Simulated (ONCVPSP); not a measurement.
# Cl: generating and testing an ONCV potential

Aim: build the potential from the settings below, then test how well it stands in for the atom: other configurations, scattering, ghost states and the plane-wave cutoff that it needs.

The numbers are computed with ONCVPSP 4.0.1.1 (patched build) (PBE, scalar-relativistic, spin-unpolarised reference atom).

### Step 1. Settings

Typed settings, in words:

```
element                 : chlorine (Cl, Z = 17)
type                    : optimised norm-conserving Vanderbilt (ONCV)
frozen core             : [Ne]
valence charge          : 7
reference configuration : 3s2 3p5
partial waves           : 3s: rc 1.20 bohr, ncon 4, nbas 7, qcut 4.3 1/bohr, 3 projectors, debl 1.5 Ha; 3p: rc 1.00 bohr, ncon 4, nbas 8, qcut 8.1 1/bohr, 2 projectors, debl 1.7 Ha; d scattering state at 0.37 Ha: rc 1.25 bohr, ncon 4, nbas 8, qcut 8.4 1/bohr, 2 projectors, debl 0.8 Ha
local potential         : polynomial inside 0.65 bohr (lpopt 2, dvloc0 0 Ha)
core correction         : Teter function, fcfact 5, rcfact 1.15
```

The nodes and maxima of the atom's own shells, from an earlier all-electron run, set the scale for the radii.

All-electron outer shells of the reference configuration (PBE, scalar-relativistic, ld1.x):

| shell | level (eV) | outermost node (bohr) | outermost maximum (bohr) |
| --- | --- | --- | --- |
| 2s | -252.70 | 0.12 | 0.36 |
| 2p | -191.63 | – | 0.30 |
| 3s | -20.69 | 0.55 | 1.29 |
| 3p | -8.59 | 0.53 | 1.43 |

### Step 2. Generating the potential

Contents of Cl.dat:

```
# ATOM AND REFERENCE CONFIGURATION
# atsym  z   nc   nv     iexc    psfile
  Cl 17.00    3    2        4      upf
#
#   n    l    f
    1    0    2.00
    2    0    2.00
    2    1    6.00
    3    0    2.00
    3    1    5.00
#
# PSEUDOPOTENTIAL AND OPTIMIZATION
# lmax
    2
#
#   l,   rc,      ep,       ncon, nbas, qcut
    0    1.20    0.00    4    7    4.30
    1    1.00    0.00    4    8    8.10
    2    1.25    0.37    4    8    8.40
#
# LOCAL POTENTIAL
# lloc, lpopt,  rc(5),   dvloc0
    4    2    0.65    0.00
#
# VANDERBILT-KLEINMAN-BYLANDER PROJECTORs
# l, nproj, debl
    0    3    1.50
    1    2    1.70
    2    2    0.80
#
# MODEL CORE CHARGE
# icmod, fcfact, rcfact
    3    5.00    1.15
#
# LOG DERIVATIVE ANALYSIS
# epsh1, epsh2, depsh
   -2.00    5.00    0.02
#
# OUTPUT GRID
# rlmax, drl
    6.00    0.01
#
# TEST CONFIGURATIONS
# ncnf
    4
# nvcnf
#   n    l    f
    2
    3    0    2.00
    3    1    4.00
#
    2
    3    0    2.00
    3    1    3.00
#
    2
    3    0    2.00
    3    1    2.00
#
    2
    3    0    2.00
    3    1    1.00
#
```

Started as:

```sh
$ oncvpsp.x < Cl.dat > Cl.out
```

What the program wrote to Cl.out (without the consistency checks and plot data):

```text
ONCVPSP  (Optimized Norm-Conservinng Vanderbilt PSeudopotential)
scalar-relativistic version 4.0.1.1, modified

#   n    l    f        energy (Ha)
    1    0    2.00    -1.0110868E+02
    2    0    2.00    -9.2864454E+00
    2    1    6.00    -7.0422518E+00
    3    0    2.00    -7.6041725E-01
    3    1    5.00    -3.1586689E-01

Reference configufation results
  iterations    23
  all-electron total energy (Ha)   -4.61433302D+02

Begin loop to  construct optimized pseudo wave functions
and semi-local pseudopoentials for all angular momenta

   Wellstate for l =  0  n =  4
     eigenvalue =   0.7396
     asymptotic potential =   1.2396
     half-point radius =  3.1303

   Wellstate for l =  0  n =  5
     eigenvalue =   2.2396
     asymptotic potential =   2.7396
     half-point radius =  3.3388

Calculating optimized projector #   1

 for l=   0

    Fraction of norm inside rc  0.302866
    Optimizing pswf for qcut=   4.29 a_B^-1,  ecut=   9.19 Ha
    Residual kinetic energy error=  2.05D-02 Ha

    Energy error per electron        Cutoff
         Ha          eV             Ha
         0.01000     0.27211       11.17
         0.00100     0.02721       51.76
         0.00010     0.00272       74.06
         0.00001     0.00027       85.80

Calculating optimized projector #   2

 for l=   0

    Fraction of norm inside rc  0.106411
    Optimizing pswf for qcut=   4.29 a_B^-1,  ecut=   9.19 Ha
    Residual kinetic energy error=  1.70D-02 Ha

    Energy error per electron        Cutoff
         Ha          eV             Ha
         0.01000     0.27211       10.81
         0.00100     0.02721       66.19
         0.00010     0.00272      116.18
         0.00001     0.00027      134.05

Calculating optimized projector #   3

 for l=   0

    Fraction of norm inside rc  0.073495
    Optimizing pswf for qcut=   4.29 a_B^-1,  ecut=   9.19 Ha
    Residual kinetic energy error=  2.76D-02 Ha

    Energy error per electron        Cutoff
         Ha          eV             Ha
         0.01000     0.27211       11.90
         0.00100     0.02721       63.00
         0.00010     0.00272      143.67
         0.00001     0.00027      173.81

   Wellstate for l =  1  n =  4
     eigenvalue =   1.3841
     asymptotic potential =   1.8841
     half-point radius =  2.7664

Calculating optimized projector #   1

 for l=   1

    Fraction of norm inside rc  0.110635
    Optimizing pswf for qcut=   8.09 a_B^-1,  ecut=  32.72 Ha
    Residual kinetic energy error=  4.02D-03 Ha

    Energy error per electron        Cutoff
         Ha          eV             Ha
         0.01000     0.27211        9.34
         0.00100     0.02721      127.26
         0.00010     0.00272      204.36
         0.00001     0.00027      278.88

Calculating optimized projector #   2

 for l=   1

    Fraction of norm inside rc  0.084029
    Optimizing pswf for qcut=   8.09 a_B^-1,  ecut=  32.72 Ha
    Residual kinetic energy error=  1.05D-02 Ha

    Energy error per electron        Cutoff
         Ha          eV             Ha
         0.01000     0.27211       33.91
         0.00100     0.02721      226.45
         0.00010     0.00272      275.65
         0.00001     0.00027      363.40

   Wellstate for l =  2  n =  3
     eigenvalue =   0.3700
     asymptotic potential =   0.8700
     half-point radius =  3.5252

   Wellstate for l =  2  n =  4
     eigenvalue =   1.1700
     asymptotic potential =   1.6700
     half-point radius =  3.8200

Calculating optimized projector #   1

 for l=   2

    Fraction of norm inside rc  0.161636
    Optimizing pswf for qcut=   8.39 a_B^-1,  ecut=  35.18 Ha
    Residual kinetic energy error=  2.63D-04 Ha

    Energy error per electron        Cutoff
         Ha          eV             Ha
         0.01000     0.27211       21.13
         0.00100     0.02721       30.16
         0.00010     0.00272       56.29
         0.00001     0.00027      143.87

Calculating optimized projector #   2

 for l=   2

    Fraction of norm inside rc  0.158144
    Optimizing pswf for qcut=   8.39 a_B^-1,  ecut=  35.18 Ha
    Residual kinetic energy error=  4.61D-04 Ha

    Energy error per electron        Cutoff
         Ha          eV             Ha
         0.01000     0.27211       23.68
         0.00100     0.02721       32.59
         0.00010     0.00272       51.19
         0.00001     0.00027      129.06

Construct Vanderbilt / Kleinmman-Bylander projectors

B matrix Hermiticity error, ll=   0
   1   2    9.8856E-05
   1   3   -1.9011E-04
   2   3    6.4951E-05

  Orthonormal projector coefficients -8.7216E+01  1.4741E+01  3.1584E+00

B matrix Hermiticity error, ll=   1
   1   2    8.5778E-05

  Orthonormal projector coefficients -3.8050E+01  4.8616E+00

B matrix Hermiticity error, ll=   2
   1   2    2.6935E-05

  Orthonormal projector coefficients -1.2334E+01 -2.0561E+00

Model core correction analysis
  based on d2Exc/dn_idn_j

d2excae - all-electron derivatives

   -3.535949D-02   -2.919261D-02
   -2.919331D-02   -2.694469D-02

d2excps - pseudofunction derivatives with no core correction

   -3.716853D-02   -3.053351D-02
   -3.053461D-02   -2.787188D-02

rms 2nd derivative error    1.390088E-03

rmatch, rhocmatch    0.8346    2.8336

Teter function model core charge with specified parameters

d2excps - pseudofunction derivatives with core correction

   -3.627524D-02   -2.975020D-02
   -2.975140D-02   -2.722433D-02

rms 2nd derivative error    6.203165E-04

Pseudoatom total energy  -14.956246

Diagnostic tests using Vanderbilt-Kleinman-Bylander pseudopotentials
  1 or more projectors used as specified by nproj input data

   l    rcore       rmatch      e in        delta e   norm test  slope test

   0   1.2020897   1.2385877  -0.7604173  -0.0000067   1.0000487   0.9999624
   0   1.2020897   1.2385877   0.7395827   0.0000140   1.0002042   1.0002042
   0   1.2020897   1.2385877   2.2395827   0.0000155   1.0002775   1.0002775

   1   1.0046099   1.0351120  -0.3158669   0.0000198   1.0000692   1.0000553
   1   1.0046099   1.0351120   1.3841331   0.0000758   1.0002064   1.0002064

   2   1.2534953   1.2915542   0.3700000   0.0000188   1.0000868   1.0000868
   2   1.2534953   1.2915542   1.1700000   0.0000203   1.0001241   1.0001241

 Testing for bound ghosts
   n   l    E NL Schr. Eq   E Basis Diag.   E Cutoff

       0                       -8.694945    180.13  WARNING - GHOST(-)
   1   0       -0.760424       -0.744057    180.13

       1                       -5.183684    296.76  WARNING - GHOST(-)
   2   1       -0.315847       -0.186544    296.76

 Testing for highly-localized positive-energy ghosts
       l    <radius>/rc     E Basis Diag.   E Cutoff

       0        0.523749       14.659720    180.13  WARNING - GHOST(+)

Test configuration 0

   n   l     f        eae           eps        diff
   1   0  2.0000 -101.10868280
   2   0  2.0000   -9.28644538
   2   1  6.0000   -7.04225176
   3   0  2.0000   -0.76041725   -0.76042397   -6.72D-06
   3   1  5.0000   -0.31586689   -0.31584705    1.98D-05

    Total energies and differences
      AE_ref= -4.61433302D+02  AE_tst= -4.61433302D+02  dif=  0.00D+00
      PS_ref= -1.49562455D+01  PS_tst= -1.49562455D+01  dif= -1.60D-14
      PSP excitation error=  1.60D-14

Test configuration 1

   n   l     f        eae           eps        diff
   1   0  2.0000 -101.58997250
   2   0  2.0000   -9.75782389
   2   1  6.0000   -7.51474620
   3   0  2.0000   -1.17943899   -1.17943915   -1.58D-07
   3   1  4.0000   -0.71388463   -0.71383054    5.41D-05

    Total energies and differences
      AE_ref= -4.61433302D+02  AE_tst= -4.60923400D+02  dif=  5.10D-01
      PS_ref= -1.49562455D+01  PS_tst= -1.44463268D+01  dif=  5.10D-01
      PSP excitation error= -1.58D-05

Test configuration 2

   n   l     f        eae           eps        diff
   1   0  2.0000 -102.16287788
   2   0  2.0000  -10.31132582
   2   1  6.0000   -8.07035097
   3   0  2.0000   -1.65066312   -1.65044626    2.17D-04
   3   1  3.0000   -1.16439521   -1.16406814    3.27D-04

    Total energies and differences
      AE_ref= -4.61433302D+02  AE_tst= -4.59988241D+02  dif=  1.45D+00
      PS_ref= -1.49562455D+01  PS_tst= -1.35112543D+01  dif=  1.44D+00
      PSP excitation error=  7.04D-05

Test configuration 3

   n   l     f        eae           eps        diff
   1   0  2.0000 -102.81896836
   2   0  2.0000  -10.93703232
   2   1  6.0000   -8.69929363
   3   0  2.0000   -2.16371979   -2.16273136    9.88D-04
   3   1  2.0000   -1.65791535   -1.65668097    1.23D-03

    Total energies and differences
      AE_ref= -4.61433302D+02  AE_tst= -4.58580469D+02  dif=  2.85D+00
      PS_ref= -1.49562455D+01  PS_tst= -1.21040872D+01  dif=  2.85D+00
      PSP excitation error=  6.75D-04

Test configuration 4

   n   l     f        eae           eps        diff
   1   0  2.0000 -103.55345251
   2   0  2.0000  -11.62888412
   2   1  6.0000   -9.39564964
   3   0  2.0000   -2.71129017   -2.70829164    3.00D-03
   3   1  1.0000   -2.18760453   -2.18406362    3.54D-03

    Total energies and differences
      AE_ref= -4.61433302D+02  AE_tst= -4.56660580D+02  dif=  4.77D+00
      PS_ref= -1.49562455D+01  PS_tst= -1.01862909D+01  dif=  4.77D+00
      PSP excitation error=  2.77D-03
```

It took 5.4 s on 1 thread of Neoverse-N1, shared host.

All-electron and pseudo partial waves u(r) = r·R(r), from the program's wave files:

```
r (bohr)    3p AE   3p PS
   0.062  -0.1015  0.0046
   0.125  -0.2470  0.0198
   0.188  -0.3373  0.0467
   0.250  -0.3595  0.0826
   0.312  -0.3268  0.1229
   0.375  -0.2546  0.1648
   0.438  -0.1584  0.2080
   0.500  -0.0519  0.2539
   0.562   0.0577  0.3025
   0.625   0.1665  0.3502
   0.688   0.2687  0.3923
   0.750   0.3607  0.4305
   0.812   0.4429  0.4726
   0.875   0.5164  0.5238
   0.938   0.5796  0.5802
   1.000   0.6320  0.6320
   1.062   0.6751  0.6751
   1.125   0.7100  0.7099
   1.188   0.7365  0.7365
   1.250   0.7554  0.7554
   1.312   0.7679  0.7678
   1.375   0.7747  0.7746
   1.438   0.7764  0.7764
   1.500   0.7739  0.7738
   1.562   0.7676  0.7676
   1.625   0.7582  0.7581
```

Densities times 4π (e/bohr³); a dash where the program caps the true core:

```csv
r (bohr),pseudo valence,true core,model core
0.062,0.2958,–,13.98
0.188,0.6534,–,12.54
0.312,1.234,–,10.11
0.438,1.697,–,7.232
0.562,2.138,–,4.605
0.688,2.484,10.09,2.54
0.812,2.75,3.453,1.213
0.938,3.113,1.152,0.4739
1.062,3.228,0.3917,0.1476
1.188,3.011,0.1312,0.03138
1.312,2.625,0.04479,0.003365
1.438,2.181,0.01511,5.439e-06
1.562,1.764,0.005207,0.0002776
```

### Step 3. Transferability, from the output's test configurations

The tests as a table, with energies relative to 3s2 3p5.

| valence configuration | charge | ΔE all-electron (eV) | error AE − PS (meV) |
| --- | --- | --- | --- |
| 3s2 3p4 | +1 | 13.875 | -0.4 |
| 3s2 3p3 | +2 | 39.322 | +1.9 |
| 3s2 3p2 | +3 | 77.630 | +18 |
| 3s2 3p1 | +4 | 129.872 | +75 |

### Step 4. Logarithmic derivatives

Taken from the files of the generation run. The phase is arctan(r·R′/R) of the radial function R, unwrapped, with energies in Ha. A pole is an energy at which the radial function vanishes at the test radius. The pseudo phase is shifted by a multiple of π to meet the all-electron one at the reference energy. Levels narrower than the energy grid can be missing from the poles. The last column is the largest difference on the grid between −0.5 and +0.5 Ha.

```tsv
channel	radius (bohr)	reference (Ha)	poles AE	poles PS	window around the reference with phases within 0.05 rad (Ha)	largest difference near zero (rad)
s	1.22	-0.76	4.69	4.69	the whole range	0.000
p	1.02	-0.32	none	none	the whole range	0.000
d	1.27	0.37	3.92	3.92	the whole range	0.000
```

Phases (rad) along the scan:

```csv
E (Ha),p AE,p PS,d AE,d PS
-1.98,0.798,0.801,0.976,0.976
-1.62,0.701,0.703,0.897,0.897
-1.26,0.583,0.584,0.791,0.791
-0.90,0.440,0.440,0.643,0.643
-0.54,0.268,0.268,0.434,0.434
-0.18,0.072,0.072,0.145,0.145
0.18,-0.139,-0.139,-0.207,-0.207
0.54,-0.347,-0.347,-0.553,-0.553
0.90,-0.536,-0.536,-0.830,-0.830
1.26,-0.699,-0.699,-1.029,-1.029
1.62,-0.834,-0.834,-1.171,-1.171
1.98,-0.945,-0.944,-1.275,-1.275
2.34,-1.035,-1.034,-1.355,-1.355
2.70,-1.109,-1.108,-1.418,-1.418
3.06,-1.170,-1.170,-1.470,-1.470
3.42,-1.222,-1.221,-1.515,-1.516
3.78,-1.266,-1.265,-1.556,-1.556
4.14,-1.304,-1.302,-1.593,-1.594
4.50,-1.337,-1.335,-1.630,-1.631
4.86,-1.366,-1.363,-1.667,-1.668
```

### Step 5. Plane-wave cutoff and ghosts

From the same output: the cutoffs (Ha) at which the residual kinetic energy of the hardest occupied pseudo-wave falls to 1 and 0.1 mHa per electron are 127 Ha and 204 Ha.

The program's own ghost test: GHOST(-) flagged for s at -236.6 eV, p at -141.1 eV; GHOST(+) flagged for s at 398.9 eV.

Cutoff (Ha) at which the first wave of each channel reaches a given error (Ha per electron):

| error | s | p | d |
| --- | --- | --- | --- |
| 1.0e-02 | 11.2 | 9.3 | 21.1 |
| 3.2e-03 | 25.0 | 36.6 | 25.9 |
| 1.0e-03 | 51.8 | 127.3 | 30.2 |
| 3.2e-04 | 65.5 | 187.2 | 34.6 |
| 1.0e-04 | 74.1 | 204.4 | 56.3 |
| 3.2e-05 | 80.4 | 221.3 | 126.5 |
| 1.0e-05 | 85.8 | 278.9 | 143.9 |

### Step 6. Outcome

| quantity | value |
| --- | --- |
| cutoffs for 1 and 0.1 mHa per electron, occupied waves | 127 Ha and 204 Ha |
| bound ghosts | s at -236.60 eV, p at -141.06 eV |
| GHOST(+) flags | s at 399 eV |
| largest test error (AE − PS) | +75 meV, for 3s2 3p1 |
| largest phase difference near zero energy, channels read | 0.000 rad |
| rms error of d²Exc/dn², without and with the model core | 1.39 and 0.62 mHa |

In words: A bound ghost (s, p) makes it unfit for use: electrons can fall into a state that the atom doesn't have. By total energies transferability is fair: the largest error is 75 meV on 129.9 eV, for 3s2 3p1. That test lies far up in energy; among those under 40 eV, nearer to bonding, the largest error is 1.9 meV. It counts as very hard, with 127 Ha needed at the looser tolerance. At the looser tolerance the 3p wave is the slowest; 3s needs 52 Ha. Near zero energy the phases of the channels with partial waves agree within 0.001 rad. The program also flags highly localised states, GHOST(+) (s). These are tests on the free atom; a crystal test is still owed.
